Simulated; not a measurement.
# C₃H₆BF, SMILES CC1CB1F: a ladder of methods at one geometry

Computed with an electronic-structure code through its Python package.

The cells in order, each with its output:

**Cell 1**
```python
from dataclasses import dataclass
from pathlib import Path

import dft as az
from ase import Atoms
import numpy as np
```

**Cell 2**
```python
@dataclass(frozen=True)
class Settings:
    basis: str = "cc-pVDZ"


cfg = Settings()
```

**Cell 3**
```python
atoms = Atoms(["C", "C", "C", "B", "F", "H", "H", "H", "H", "H", "H"], positions=[
    [-0.9739, 0.2812, 0.8834],
    [-0.2383, -0.539, -0.1144],
    [1.196, -0.3652, -0.1037],
    [0.5009, 0.2974, -1.3371],
    [0.359, 1.0199, -2.5889],
    [-2.0581, 0.4737, 0.4931],
    [-0.5408, 1.3328, 1.0232],
    [-1.0279, -0.1739, 1.8459],
    [-0.6133, -1.5269, -0.3374],
    [1.6492, 0.3987, 0.6228],
    [1.8125, -1.2556, -0.3663],
])
molecule = az.Crystal.molecule_from_ase(atoms)

calculation = molecule.calculation().basis(gaussian=cfg.basis)
```

**Cell 4**
```python
print("functional    E (Ha)        dipole (D)   HOMO (eV)  LUMO (eV)")
for name in ["pbe0", "revpbe", "lc_wpbe", "r2scan", "pbe"]:
    r = calculation.functional(name).forces().orbitals().run(threads=1, backend="cpu", runs_dir="runs").report
    lines = Path(r["orbitals_path"]).read_text().splitlines()
    field_of = lambda key: [line.split("=")[1].strip() for line in lines if line.startswith(key)]
    orbitals = [(27.211386 * float(e), s, float(n)) for e, s, n in zip(field_of("Ene="), field_of("Spin="), field_of("Occup="))]
    homo = max(e for e, _, n in orbitals if n > 0.5)
    lumo = min(e for e, _, n in orbitals if n < 0.5)
    dipole = 4.803205 * np.linalg.norm(r["charge_distribution"]["dipole_moment_e_ang"])
    print(f"{name:10s} {r['free_energy_ev'] / 27.211386246:14.6f} {dipole:9.3f} {homo:11.3f} {lumo:10.3f}")
```
Output:
```text
functional    E (Ha)        dipole (D)   HOMO (eV)  LUMO (eV)
pbe0          -242.319676     1.451      -6.207     -0.835
revpbe        -242.520619     1.270      -4.886     -1.755
lc_wpbe       -242.442008     1.385      -8.919      1.637
r2scan        -242.461069     1.392      -5.167     -1.466
pbe           -242.292686     1.285      -4.927     -1.870
```

Caveats:
- The settings weren't tested for convergence.
- The geometry is a force-field or estimated start, not a minimum of this method, and the basis set is short of its limit. A lower total doesn't mark the better method: functionals have no common bound, and MP2 and coupled cluster aren't variational.
- Levels such as HOMO and LUMO are orbital energies: with these approximate functionals they aren't the ionisation energy and electron affinity, and their gap isn't the fundamental gap.
- Timing: 21 s on 1 thread of Arm Neoverse V1, with other jobs on the host, peak memory 0.25 GiB.

(Lines on the test bed's own set-up are left out of the output.)
